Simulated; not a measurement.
# AlH2O (SMILES [O][AlH2]): UB2PLYP/def2-TZVPP

Aim: the electronic atomisation energy of AlH2O at UB2PLYP/def2-TZVPP, from 4 runs. 

Program for the calculation: unnamed code.

43 further runs of the same task are left out: 1 that didn't finish, 42 set aside as unsound or not needed.

### 1 Starting point

AlH2O: 4 atoms, total charge 0, spin state doublet. As SMILES, `[O][AlH2]`. Geometry: relaxed at PBE0-D4/def2-TZVP.

Bond lengths: O1–Al2 1.727 Å, Al2–H3 1.578 Å, Al2–H4 1.578 Å. Angles: O1–Al2–H3 115.8°, O1–Al2–H4 115.8°, H3–Al2–H4 128.3°.

### 2 A single-point energy at UB2PLYP/def2-TZVPP

File job.yaml:

```yaml
crystal:
  periodic: [false, false, false]
  atoms:
    - {symbol: O, position_ang: [0.062600, -0.856300, 1.401400]}
    - {symbol: Al, position_ang: [0.011300, 0.029900, -0.080400]}
    - {symbol: H, position_ang: [-1.149600, -0.360800, -1.076000]}
    - {symbol: H, position_ang: [1.131100, 1.126800, -0.265300]}
basis:
  gaussian: {orbitals: def2-TZVPP}
magnetization: {spin_polarized: true, initial_magnetization: 1}
hamiltonian: {xc: {name: B2PLYP}}
correlation: {frozen_orbitals: {Al: 5, H: 0, O: 1}}
accuracy: high
output: {orbitals: {seedname: orbitals}}
```

On the command line:

```console
$ dft run job.yaml --threads 1 --pin off --max-ram 3480MiB --events-out events.jsonl --progress --plain --runs-dir runs
```

The log of the run:

```text
Warning: RAYON_NUM_THREADS=1 ignored (pool sized by the plan → 1); use --threads N
Functional definition: B2PLYP
  name "B2PLYP"
  parameter a = 0.53
  parameter c = 0.27
  exchange = (1 - a)*b88_x + a*exact_x
  correlation = (1 - c)*lyp_c + c*(mp2_os + mp2_ss)
1584 factors; integrals over basis functions are off by at most 2.8e-9 eV
mean field evaluation 1: about -8657.0691 eV, gradient 4.6e1 eV
mean field evaluation 2: about -8657.0978 eV, gradient 4.6e1 eV
mean field evaluation 4: about -8666.3406 eV, gradient 1.1e1 eV
mean field evaluation 8: about -8669.1645 eV, gradient 1.1e0 eV
mean field evaluation 16: about -8669.1881 eV, gradient 2.7e-3 eV
mean field evaluation 32: about -8669.1881 eV, gradient 2.3e-5 eV
mean field evaluation 64: about -8600.8861 eV, gradient 5.7e1 eV
mean field -8669.18814636 eV, -318.5867881921 hartree, gradient 7.3e-8 eV, S^2 0.755433; 4 other end points of the search recorded, 0 dependent functions left out
6 core orbitals not correlated: weight in the atoms' cores, before any rotation towards them, 1.000 or more for the frozen orbitals, at most 0.000 for the correlated occupied ones
reference -8669.18816808 eV, -318.5867889902 hartree; 6, 5 occupied and 89, 90 virtual orbitals, 1584 factors
second order -8.88316056 eV of doubles, -0.00000000 eV of singles
Total energy: -8671.58662143 eV, -318.6749305252 hartree
```

Run time: 16 s. Hardware: 1 thread of Arm Neoverse V2, shared host; peak memory 0.38 GiB.

### 3 The Al atom at the same level

File in.yaml:

```yaml
crystal:
  periodic: [false, false, false]
  atoms:
    - {symbol: Al, position_ang: [0.000000, 0.000000, 0.000000]}
basis:
  gaussian:
    orbitals: def2-TZVPP
total_charge: 0
magnetization:
  spin_polarized: true
  initial_magnetization: 1
hamiltonian:
  xc: {name: B2PLYP}
correlation:
  frozen_orbitals: {Al: 5}
accuracy: high
```

Run the same way, it converges to -242.24823 Eh (log not shown).

### 4 The H atom

File job.yaml:

```yaml
crystal:
  periodic: [false, false, false]
  atoms:
    - {symbol: H, position_ang: [0.000000, 0.000000, 0.000000]}
basis:
  gaussian:
    orbitals: def2-TZVPP
magnetization:
  spin_polarized: true
  initial_magnetization: 1
hamiltonian:
  xc: {name: B2PLYP}
correlation:
  frozen_orbitals: {H: 0}
accuracy: high
```

Run the same way, it converges to -0.49861 Eh (log not shown).

### 5 The O atom at the same level

File job.yaml:

```yaml
crystal:
  periodic: [false, false, false]
  atoms:
    - symbol: O
      position_ang: [0.000000, 0.000000, 0.000000]
basis:
  gaussian: {orbitals: def2-TZVPP}
magnetization: {spin_polarized: true, initial_magnetization: 2}
hamiltonian: {xc: {name: B2PLYP}}
correlation: {frozen_orbitals: {O: 1}}
accuracy: high
```

Run the same way, it converges to -75.05191 Eh (log not shown).

### 6 Summary of results

Level: UB2PLYP/def2-TZVPP, 6 core orbitals frozen.

| quantity | value |
| --- | --- |
| molecule: total energy | -318.67493 Eh |
| molecule: HOMO energy (SCF part's orbitals) (highest over α and β) | -10.21 eV |
| molecule: LUMO energy (SCF part's orbitals) (lowest over α and β) | -1.89 eV |
| molecule: ⟨S²⟩ | 0.755 |
| Al atom: total energy | -242.24823 Eh |
| Al atom: ⟨S²⟩ | 0.759 |
| H atom: total energy | -0.49861 Eh |
| H atom: ⟨S²⟩ | 0.750 |
| O atom: total energy | -75.05191 Eh |
| O atom: ⟨S²⟩ | 2.005 |
| electronic atomisation energy | 10.274 eV |

Taking the molecule apart into free atoms costs 10.27 eV (237 kcal/mol), before zero-point energy and without spin-orbit coupling.
